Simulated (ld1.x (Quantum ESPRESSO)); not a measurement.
# La: generating and testing a TM potential

Aim: build the potential from the settings below, then test how well it stands in for the atom: other configurations, scattering, ghost states and the plane-wave cutoff that it needs.

The numbers are computed with ld1.x (Quantum ESPRESSO) 7.5 (PBE, scalar-relativistic, spin-unpolarised reference atom).

### Step 1. The atom and the settings

Typed settings, in words:

- element: lanthanum (La, Z = 57)
- type: norm-conserving Troullier–Martins (Kleinman–Bylander form)
- frozen core: [Xe]
- valence charge: 3
- reference configuration: 4f0 5d1 6s1.75 6p0 (charge +0.25)
- partial waves: 6s (bound): rc 3.35 bohr; 6p (bound, empty): rc 3.60 bohr; 4f (bound, empty): rc 1.00 bohr; 5d (bound): rc 3.80 bohr
- local potential: the d channel
- core correction: a·sin(br)/r model core, default radius (core density twice the valence density)

The nodes and maxima of the atom's own shells, from an earlier all-electron run, set the scale for the radii.

All-electron outer shells of the reference configuration (PBE, scalar-relativistic, ld1.x):

| shell | level (eV) | outermost node (bohr) | outermost maximum (bohr) |
| --- | --- | --- | --- |
| 5s | -40.28 | 0.77 | 1.41 |
| 5p | -23.75 | 0.83 | 1.58 |
| 4f | -5.70 | – | 0.75 |
| 6s | -4.79 | 1.86 | 3.79 |
| 5d | -4.36 | 0.95 | 2.21 |
| 6p | -2.31 | 2.20 | 4.80 |

### Step 2. The generation run

La.in reads:

```
 &input
   title='La', zed=57., rel=1, dft='PBE', iswitch=3,
   config='[Xe] 4f0 5d1 6s1.75 6p0',
   nld=4, rlderiv=4.10, eminld=-2.0, emaxld=5.0, deld=0.02
 /
 &inputp
   pseudotype=2, tm=.true., lloc=2,
   nlcc=.true.,
   file_pseudopw='La.UPF', file_wfcaegen='ae.wfc', file_wfcncgen='nc.wfc', file_beta='beta', file_chi='chi'
 /
4
6S  1  0   1.75   0.00  3.35  3.35  0.0
6P  2  1   0.00   0.00  3.60  3.60  0.0
4F  4  3   0.00   0.00  1.00  1.00  0.0
5D  3  2   1.00   0.00  3.80  3.80  0.0
 &test
   configts(1)='4f0 5d1 6s1.75 6p0'
 /
```

Started as:

```
ld1.x < La.in > La.out
```

Output in La.out (without the banner and most projector matrices):

```text
     Program LD1 v.7.5
     --------------------------- All-electron run ----------------------------

     La
     scalar relativistic calculation

     atomic number is 57.00
     dft =PBE   lsd =0 sic =0 latt =0  beta=0.20 tr2=1.0E-14
     Exchange-correlation= PBE
                           (   1   4   3   4   0   0   0)
     mesh =1253 r(mesh) = 100.17801 a.u. xmin = -7.00 dx = 0.01250
     1 Ry =  13.60569312 eV, c = 137.03599908

     n l     nl                  e(Ry)          e(Ha)          e(eV)
     1 0     1S 1( 2.00)     -2848.3626     -1424.1813    -38753.9474
     2 0     2S 1( 2.00)      -453.5135      -226.7567     -6170.3654
     2 1     2P 1( 6.00)      -406.4600      -203.2300     -5530.1700
     3 0     3S 1( 2.00)       -97.0799       -48.5399     -1320.8393
     3 1     3P 1( 6.00)       -82.0567       -41.0284     -1116.4390
     4 0     4S 1( 2.00)       -19.6841        -9.8421      -267.8161
     4 1     4P 1( 6.00)       -14.7994        -7.3997      -201.3555
     3 2     3D 1(10.00)       -60.4796       -30.2398      -822.8673
     5 0     5S 1( 2.00)        -2.9603        -1.4801       -40.2766
     5 1     5P 1( 6.00)        -1.7457        -0.8729       -23.7515
     4 2     4D 1(10.00)        -7.7325        -3.8662      -105.2054
     4 3     4F 1( 0.00)        -0.4188        -0.2094        -5.6974
     5 2     5D 1( 1.00)        -0.3207        -0.1603        -4.3627
     6 0     6S 1( 1.75)        -0.3523        -0.1762        -4.7933
     6 1     6P 1( 0.00)        -0.1695        -0.0847        -2.3060

     final scf error:  9.2E-15 reached in  24 iterations

     Etot =  -16986.500040 Ry,   -8493.250020 Ha, -231113.106777 eV

     Ekin =   17968.569414 Ry,    8984.284707 Ha,  244474.841300 eV
     Encl =  -41103.065296 Ry,  -20551.532648 Ha, -559235.692828 eV
     Eh   =    6554.112679 Ry,    3277.056340 Ha,   89173.245807 eV
     Exc  =    -406.116837 Ry,    -203.058419 Ha,   -5525.501057 eV

     normalization and overlap integrals

     s(1S/1S) =  1.000000  <r> =   0.0251  <r2> =    0.0009  r(max) =   0.0161
     s(2S/2S) =  1.000000  <r> =   0.1074  <r2> =    0.0136  r(max) =   0.0914
     s(2P/2P) =  1.000000  <r> =   0.0942  <r2> =    0.0108  r(max) =   0.0729
     s(3S/3S) =  1.000000  <r> =   0.2852  <r2> =    0.0929  r(max) =   0.2610
     s(3P/3P) =  1.000000  <r> =   0.2832  <r2> =    0.0930  r(max) =   0.2546
     s(4S/4S) =  1.000000  <r> =   0.6542  <r2> =    0.4827  r(max) =   0.6108
     s(4P/4P) =  1.000000  <r> =   0.6931  <r2> =    0.5459  r(max) =   0.6341
     s(3D/3D) =  1.000000  <r> =   0.2600  <r2> =    0.0797  r(max) =   0.2111
     s(5S/5S) =  1.000000  <r> =   1.5570  <r2> =    2.7219  r(max) =   1.4112
     s(5P/5P) =  1.000000  <r> =   1.8032  <r2> =    3.6828  r(max) =   1.5792
     s(4D/4D) =  1.000000  <r> =   0.7675  <r2> =    0.6831  r(max) =   0.6750
     s(4F/4F) =  1.000000  <r> =   1.1784  <r2> =    1.8625  r(max) =   0.7460
     s(5D/5D) =  1.000000  <r> =   2.9345  <r2> =   10.3021  r(max) =   2.2132
     s(6S/6S) =  1.000000  <r> =   4.3187  <r2> =   21.0284  r(max) =   3.7884
     s(6P/6P) =  1.000000  <r> =   5.6656  <r2> =   36.4325  r(max) =   4.8040

     ------------------------ End of All-electron run ------------------------

     --------------------- Generating NC pseudopotential ---------------------

      Generating local pot.: lloc=2, matching radius rcloc =   3.8000

      Computing core charge for nlcc:

       r > 2.70 : true rho core
       r < 2.70 : rho core = a sin(br)/r    a=   1.14  b=   1.01

      Integrated core pseudo-charge :   3.82

      Wfc   6S  rcut= 3.343  Using Troullier-Martins method

      Wfc   6P  rcut= 3.604  Using Troullier-Martins method

      Wfc   4F  rcut= 1.007  Using Troullier-Martins method

     ------------------- End of pseudopotential generation -------------------

     [... the all-electron block is printed once more ...]


     Computing logarithmic derivative in   4.10916
     Computing logarithmic derivative in   4.10916
     Computing the partial wave expansion
     R is outside the sphere for l=    0 j= 0.00
     R is outside the sphere for l=    1 j= 0.00
       no projector for channel:   2
     R is outside the sphere for l=    3 j= 0.00

     ---------------------- Testing the pseudopotential ----------------------

     La
     scalar relativistic calculation

     atomic number is 57.00   valence charge is  3.00
     dft =PBE   lsd =0 sic =0 latt =0  beta=0.20 tr2=1.0E-14
     mesh =1253 r(mesh) = 100.17801 xmin = -7.00 dx = 0.01250

     n l     nl             e AE (Ry)        e PS (Ry)    De AE-PS (Ry)
     4 3     4F   1( 0.00)       -0.41875       -0.41856       -0.00019
     3 2     5D   1( 1.00)       -0.32065       -0.32065        0.00000
     1 0     6S   1( 1.75)       -0.35230       -0.35230        0.00000
     2 1     6P   1( 0.00)       -0.16949       -0.16949       -0.00000

     eps = 6.0E-15  iter =  9

     Etot =  -16986.500040 Ry,   -8493.250020 Ha, -231113.106777 eV
     Etotps =    -4.837718 Ry,      -2.418859 Ha,     -65.820504 eV

     Ekin =       1.732075 Ry,       0.866038 Ha,      23.566082 eV
     Encl =      -5.374853 Ry,      -2.687427 Ha,     -73.128604 eV
     Ehrt =       1.776393 Ry,       0.888196 Ha,      24.169055 eV
     Ecxc =      -3.416293 Ry,      -1.708147 Ha,     -46.481037 eV
     (Ecc =      -2.262543 Ry,      -1.131272 Ha,     -30.783466 eV)
     Epseu=       0.444961 Ry,       0.222480 Ha,       6.053999 eV

     ---------------------- End of pseudopotential test ----------------------
```

Wall time 2.6 s (1 thread of Neoverse-V2, shared host). This counts the later configuration tests of the new file too.

Partial waves on a coarse radial grid (AE all-electron, PS pseudo):

```tsv
r (bohr)	5d AE	5d PS
0.190	0.1699	0.0021
0.380	-0.1295	0.0161
0.570	-0.2807	0.0510
0.760	-0.1898	0.1108
0.950	0.0003	0.1930
1.140	0.1951	0.2899
1.330	0.3572	0.3898
1.520	0.4773	0.4809
1.710	0.5572	0.5537
1.900	0.6037	0.6030
2.090	0.6243	0.6284
2.280	0.6262	0.6331
2.470	0.6151	0.6220
2.660	0.5954	0.6006
2.850	0.5703	0.5734
3.040	0.5421	0.5435
3.230	0.5124	0.5129
3.420	0.4823	0.4824
3.610	0.4523	0.4523
3.800	0.4229	0.4229
3.990	0.3943	0.3943
4.180	0.3666	0.3666
4.370	0.3400	0.3400
4.560	0.3146	0.3146
4.750	0.2904	0.2904
4.940	0.2675	0.2675
```

(Continued in part 2 of 2.)
